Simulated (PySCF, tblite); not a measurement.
# B₁₈P₁₉H₁₇: electronic excitations, NMR shifts

Wanted: electronic excitations, NMR shifts for B₁₈P₁₉H₁₇.

Programs: tblite 0.8.0 and PySCF 2.14.0, with routines of our own; each step states its level. All values are computed. Atoms count from 0.

## Step 1: The starting structure

54 atoms, charge 0, multiplicity 1; geometry from: force field, distance geometry or constructed start.

## Step 2: Geometry optimisation with GFN2-xTB

What the job is given:

```
{"job": {"kind": "relax", "xc": "GFN2-xTB", "basis": "xTB"}, "charge": 0, "multiplicity": 1}
P     -4.827500     2.529700    -0.001600
B     -6.446400     3.464100    -0.006900
P     -8.048800     2.529200     0.001000
B     -8.054700     0.675900    -0.006200
P     -6.444200    -0.259700     0.003400
B     -4.835700     0.671000    -0.002600
P      6.443300    -0.256800    -0.003300
B      4.835800     0.674200     0.001500
P      3.224300    -0.260600    -0.000400
B      3.218800    -2.119300     0.001600
P      4.830300    -3.049700    -0.002100
B      6.440700    -2.120500    -0.000000
P      1.607400     2.532200     0.005000
B      0.002200     3.460900    -0.002700
P     -1.613000     2.536600     0.000200
B     -1.612700     0.672100     0.006300
P      0.000400    -0.256600     0.000900
B      1.609700     0.668100    -0.001000
P     -9.665400    -0.256700     0.002500
B     -9.662000    -2.117600     0.002700
P     -8.056300    -3.044700     0.001500
B     -6.444100    -2.117000    -0.000200
P      4.835800     2.536100     0.006600
B      3.217400     3.457200    -0.001500
B     -3.221100     3.464100     0.000900
P     -3.227700    -0.259400     0.002500
B     -3.220900    -2.116200    -0.000700
P     -1.611400    -3.047900     0.001200
B      0.000600    -2.118100    -0.002000
P      1.611900    -3.048100     0.003400
P      9.668400    -0.257900    -0.001100
B      8.052100     0.672800     0.000200
P      8.053000    -3.048400    -0.001900
B      9.666900    -2.119800     0.003700
P     -4.831200    -3.046700    -0.003300
P      8.054500     2.533700    -0.002900
B      6.442400     3.461600    -0.004100
H     -6.442300     4.634000    -0.002600
H     -9.265400     3.227600    -0.000100
H      4.827600    -4.445100     0.001200
H     -0.000100     4.629200     0.003800
H    -10.871400     0.435900     0.003700
H    -10.673200    -2.702500    -0.003600
H     -8.051400    -4.449000    -0.001800
H      3.217900     4.633200     0.002400
H     -3.223500     4.633100    -0.003400
H     -1.608400    -4.448400    -0.000600
H      1.610500    -4.445900     0.002300
H     10.878900     0.441900     0.000200
H      8.055900    -4.447800     0.002000
H     10.677200    -2.710800     0.003100
H     -4.825800    -4.447200    -0.000300
H      9.266100     3.231100     0.000100
H      6.439800     4.629900    -0.003000
```

Command:

```bash
OMP_NUM_THREADS=8 python large_run.py task.json out
```

This one command runs all jobs of the session in turn.

Output:

```text
step      E/eV     max force
  0   -2140.03864    1.150
  1   -2140.25724    0.664
  2   -2140.46748    0.618
  3   -2140.54414    0.512
  4   -2140.64197    0.497
  5   -2140.68151    0.425
  6   -2140.74025    0.292
  7   -2140.75898    0.226
  8   -2140.76917    0.195
  9   -2140.77489    0.165
 10   -2140.78101    0.118
 11   -2140.78433    0.082
 12   -2140.78610    0.071
 13   -2140.78743    0.084
 14   -2140.78903    0.087
 15   -2140.79065    0.068
 16   -2140.79216    0.081
 17   -2140.79361    0.070
 18   -2140.79504    0.061
 19   -2140.79628    0.060
 20   -2140.79720    0.041
 21   -2140.79798    0.047
 22   -2140.79896    0.051
 23   -2140.80040    0.071
 24   -2140.80254    0.103
 25   -2140.80573    0.120
 26   -2140.81100    0.168
 27   -2140.82012    0.305
 28   -2140.83380    0.419
 29   -2140.86716    0.428
 30   -2140.91283    0.497
 31   -2140.94751    0.551
 32   -2140.98525    0.565
 33   -2141.02073    0.404
 34   -2141.06991    0.218
 35   -2141.10476    0.320
 36   -2141.14582    0.349
 37   -2141.17343    0.303
 38   -2141.19056    0.193
 39   -2141.20329    0.202
 40   -2141.21806    0.253
 41   -2141.24378    0.235
 42   -2141.26175    0.214
 43   -2141.27676    0.186
 44   -2141.28669    0.166
 45   -2141.29655    0.176
 46   -2141.31049    0.188
 47   -2141.32665    0.229
 48   -2141.34068    0.215
 49   -2141.35120    0.172
 50   -2141.36147    0.165
 51   -2141.37411    0.169
 52   -2141.38768    0.181
 53   -2141.39824    0.169
 54   -2141.40474    0.158
 55   -2141.41034    0.141
 56   -2141.41558    0.119
 57   -2141.42337    0.118
 58   -2141.42894    0.137
 59   -2141.43843    0.172
 60   -2141.44836    0.172
 61   -2141.45869    0.153
 62   -2141.46763    0.133
 63   -2141.47409    0.108
 64   -2141.47856    0.105
 65   -2141.48173    0.095
 66   -2141.48453    0.093
 67   -2141.48791    0.084
 68   -2141.49156    0.107
 69   -2141.49484    0.106
 70   -2141.49718    0.087
 71   -2141.49918    0.076
 72   -2141.50141    0.069
 73   -2141.50403    0.086
 74   -2141.50616    0.076
 75   -2141.50770    0.072
 76   -2141.50906    0.055
 77   -2141.51048    0.063
 78   -2141.51197    0.067
 79   -2141.51335    0.078
 80   -2141.51459    0.069
 81   -2141.51577    0.056
 82   -2141.51698    0.063
 83   -2141.51833    0.070
 84   -2141.51990    0.079
 85   -2141.52162    0.072
 86   -2141.52321    0.063
 87   -2141.52456    0.061
 88   -2141.52583    0.066
 89   -2141.52727    0.065
 90   -2141.52877    0.056
 91   -2141.53002    0.057
 92   -2141.53091    0.052
 93   -2141.53166    0.048
 94   -2141.53243    0.047
 95   -2141.53320    0.043
 96   -2141.53388    0.045
 97   -2141.53452    0.046
 98   -2141.53521    0.037
 99   -2141.53593    0.041
100   -2141.53654    0.035
101   -2141.53706    0.034
102   -2141.53758    0.039
103   -2141.53821    0.041
104   -2141.53893    0.044
105   -2141.53967    0.039
106   -2141.54034    0.034
107   -2141.54094    0.037
108   -2141.54147    0.033
109   -2141.54196    0.031
110   -2141.54246    0.034
111   -2141.54303    0.035
112   -2141.54362    0.039
113   -2141.54414    0.033
114   -2141.54453    0.028
115   -2141.54486    0.027
116   -2141.54519    0.033
117   -2141.54550    0.035
118   -2141.54574    0.022
119   -2141.54589    0.019
```

Relaxation path:

| step | energy from step 0 (eV) | largest force (eV/Å) |
| --- | --- | --- |
| 0 | 0.0000 | 1.1497 |
| 1 | -0.2186 | 0.6644 |
| 2 | -0.4288 | 0.6183 |
| 3 | -0.5055 | 0.5124 |
| 4 | -0.6033 | 0.4971 |
| 5 | -0.6429 | 0.4258 |
| 6 | -0.7016 | 0.2923 |
| 7 | -0.7203 | 0.2261 |
| 8 | -0.7305 | 0.1948 |
| 17 | -0.7550 | 0.0698 |
| 27 | -0.7815 | 0.3054 |
| 37 | -1.1348 | 0.3022 |
| 46 | -1.2718 | 0.1876 |
| 56 | -1.3769 | 0.1189 |
| 66 | -1.4459 | 0.0932 |
| 76 | -1.4704 | 0.0542 |
| 85 | -1.4830 | 0.0713 |
| 95 | -1.4946 | 0.0419 |
| 105 | -1.5010 | 0.0393 |
| 115 | -1.5062 | 0.0271 |
| 116 | -1.5065 | 0.0321 |
| 117 | -1.5069 | 0.0355 |
| 118 | -1.5071 | 0.0226 |
| 119 | -1.5072 | 0.0197 |

Close pairs (by a distance rule), those that changed most:

| bond | before (Å) | after (Å) | change (Å) |
| --- | --- | --- | --- |
| P35–B36 | 1.860 | 1.816 | -0.044 |
| P0–B1 | 1.869 | 1.835 | -0.035 |
| P22–B23 | 1.862 | 1.829 | -0.033 |
| B1–P2 | 1.855 | 1.824 | -0.031 |
| B13–P14 | 1.861 | 1.831 | -0.030 |
| P32–B33 | 1.862 | 1.833 | -0.029 |
| P0–B24 | 1.858 | 1.830 | -0.028 |
| P12–B23 | 1.857 | 1.831 | -0.026 |

The end geometry stands in the next job.

## Step 3: Electronic excitations: TDA CAM-B3LYP/6-31G*

What the job is given:

```
{"job": {"kind": "uv", "basis": "6-31G*", "grid": 1, "kgrid": 0, "vcut": 1.5, "nstates": 6, "ntriplets": 2, "tda": true, "delta": [], "pop": true, "xc": "CAM-B3LYP"}, "charge": 0, "multiplicity": 1}
P     -4.762211     2.543313    -0.154495
B     -6.402138     3.362896    -0.087878
P     -7.910306     2.376148    -0.368953
B     -7.899752     0.572787     0.023410
P     -6.279517    -0.290653    -0.107394
B     -4.719892     0.695028    -0.157332
P      6.289462    -0.270698    -0.600780
B      4.740457     0.695198    -0.270157
P      3.149015    -0.203357    -0.060681
B      3.114668    -2.046763    -0.072754
P      4.582449    -2.952550    -0.763475
B      6.211307    -2.114048    -0.469991
P      1.602052     2.597305     0.129174
B      0.007862     3.497014     0.148807
P     -1.584962     2.593937     0.143371
B     -1.565506     0.741435     0.202255
P      0.015721    -0.175019     0.458391
B      1.592763     0.746504     0.192735
P     -9.409228    -0.418487     0.484987
B     -9.310981    -2.189242     0.003670
P     -7.743187    -3.067503     0.377579
B     -6.198612    -2.132110    -0.062447
P      4.776035     2.543053    -0.167523
B      3.205596     3.468269    -0.018532
B     -3.188602     3.464837    -0.000312
P     -3.123543    -0.210897    -0.013681
B     -3.106142    -2.055088     0.004458
P     -1.593122    -2.907817     0.638784
B      0.015867    -2.020019     0.373471
P      1.629730    -2.910325     0.625573
P      9.468758    -0.432503    -0.373360
B      7.897706     0.558923    -0.232776
P      7.806626    -3.076376    -0.482244
B      9.259450    -2.174598     0.178522
P     -4.621022    -2.971617    -0.590827
P      7.867876     2.336153     0.249610
B      6.414026     3.371528    -0.085920
H     -6.475789     4.527115     0.017138
H     -9.048901     2.990851     0.105530
H      4.620425    -4.212497    -0.193019
H      0.007584     4.669655     0.113321
H    -10.505967     0.163163    -0.119172
H    -10.279865    -2.789331    -0.263902
H     -7.717336    -4.285630    -0.269999
H      3.231714     4.640565     0.002551
H     -3.207223     4.637227    -0.006975
H     -1.529829    -4.182598     0.106899
H      1.547980    -4.164913     0.048393
H     10.403231     0.180380     0.438756
H      7.616947    -4.233179     0.248987
H     10.141602    -2.744121     0.695261
H     -4.605382    -4.220225     0.004117
H      9.082738     2.955706     0.060224
H      6.494508     4.539743    -0.077387
```

Method: TDA CAM-B3LYP/6-31G*, vertical, gas phase, core orbitals frozen in the response, virtual orbitals cut by energy.

Output:

```text
start: PBE on a coarse grid of 57833 points
cycle   1  E = -6939.9196986661  dE =  6.306e+00  |g| = 8.418e-01  |ddm| = 8.953e+00
cycle   2  E = -6939.4777642017  dE =  4.419e-01  |g| = 1.332e+00  |ddm| = 3.912e+00
cycle   3  E = -6940.1583897684  dE = -6.806e-01  |g| = 3.041e-01  |ddm| = 3.011e+00
cycle   4  E = -6940.1875040834  dE = -2.911e-02  |g| = 1.467e-01  |ddm| = 7.579e-01
cycle   5  E = -6940.1945746438  dE = -7.071e-03  |g| = 6.215e-02  |ddm| = 3.102e-01
cycle   6  E = -6940.1959485994  dE = -1.374e-03  |g| = 1.592e-02  |ddm| = 1.110e-01
cycle   7  E = -6940.1960215037  dE = -7.290e-05  |g| = 6.090e-03  |ddm| = 3.268e-02
final grid: 236336 points
cycle   8  E = -6942.9866299206  dE = -4.693e-02  |g| = 9.206e-02  |ddm| = 7.923e-01
cycle   9  E = -6942.9908273171  dE = -4.197e-03  |g| = 5.074e-02  |ddm| = 2.901e-01
cycle  10  E = -6942.9919904443  dE = -1.163e-03  |g| = 2.313e-02  |ddm| = 1.079e-01
cycle  11  E = -6942.9922792871  dE = -2.888e-04  |g| = 1.060e-02  |ddm| = 6.717e-02
cycle  12  E = -6942.9923390999  dE = -5.981e-05  |g| = 2.422e-03  |ddm| = 2.369e-02
cycle  13  E = -6942.9923423927  dE = -3.293e-06  |g| = 1.457e-03  |ddm| = 8.317e-03
cycle  14  E = -6942.9923432576  dE = -8.649e-07  |g| = 3.781e-04  |ddm| = 4.029e-03
cycle  15  E = -6942.9923412357  dE =  2.022e-06  |g| = 1.106e-04  |ddm| = 8.792e-04
cycle  16  E = -6942.9923441343  dE = -2.899e-06  |g| = 3.594e-05  |ddm| = 3.087e-04
converged SCF energy = -6942.9923441343

Static polarisability (au): isotropic 851.460, principal 306.548 798.937 1448.894

Singlet excitations
state   eV       nm        f      main configurations
  1   3.2680    379.4   0.13628   H->L 0.45, H-1->L+1 0.18, H-1->L 0.10
  2   3.2908    376.8   0.15131   H-1->L 0.44, H->L+1 0.14
  3   3.4022    364.4   0.27955   H-2->L 0.23, H->L+1 0.18, H-1->L+2 0.10
  4   3.5020    354.0   0.89495   H->L+1 0.22, H-1->L+2 0.11, H->L+3 0.09
  5   3.5515    349.1   0.54152   H->L+2 0.27, H-2->L+1 0.09, H->L+1 0.09
  6   3.6478    339.9   0.01469   H-1->L+3 0.23, H-4->L 0.14, H->L+4 0.14

Triplet excitations (Tamm-Dancoff, eV): 2.8756 2.9508
```

It took 99 s on 8 threads of Intel Xeon 6975P-C, shared host; peak memory 6.5 GiB.

The orbitals next to the gap, with their largest atomic shares:

| orbital | eV | atoms |
| --- | --- | --- |
| HOMO−4 | -7.66 | P6 19 %, P4 18 %, P12 5 % |
| HOMO−3 | -7.62 | P10 14 %, P29 14 %, P27 9 % |
| HOMO−2 | -7.42 | P2 13 %, P35 11 %, P18 8 % |
| HOMO−1 | -7.12 | P14 12 %, P8 11 %, P27 10 % |
| HOMO | -7.05 | P16 16 %, P25 12 %, P22 8 % |
| LUMO | -1.72 | B13 22 %, B24 14 %, B23 11 % |
| LUMO+1 | -1.51 | B17 14 %, B15 13 %, B36 9 % |
| LUMO+2 | -1.25 | B1 16 %, B28 10 %, B36 10 % |
| LUMO+3 | -1.06 | B7 16 %, B11 10 %, B26 9 % |

With each of the 6 states as a Gaussian band of 0.4 eV half-width at 1/e, the curve within the window shown has maxima at 357 nm (ε 78,000) L/(mol cm). Beyond the last state computed it falls off for lack of states. The curve at chosen wavelengths:

nm, ε (L/mol/cm) and a bar:
```
      314      21500 ########
      320      31270 ############
      326      42184 ################
      332      53193 ####################
      338      63131 ########################
      344      70958 ###########################
      350      75954 #############################
      356      77817 ##############################
      362      76655 ##############################
      368      72895 ############################
      374      67165 ##########################
      380      60158 #######################
      386      52533 ####################
      392      44845 #################
      398      37511 ##############
      404      30811 ###########
      410      24899 #########
      416      19831 #######
      422      15590 #####
      428      12114 ####
      434       9316 ###
      440       7098 ##
      446       5364 #
      452       4024 #
      458       2999 
      464       2223
```

Ground-state properties from the same run:

| property | computed |
| --- | --- |
| dipole moment (D) | 1.38 |
| polarisability (Å³) | 126.17 |
| HOMO–LUMO gap (eV) | 5.32 |
| −ε(HOMO) (eV) | 7.05 |

(Continued in part 2 of 2.)
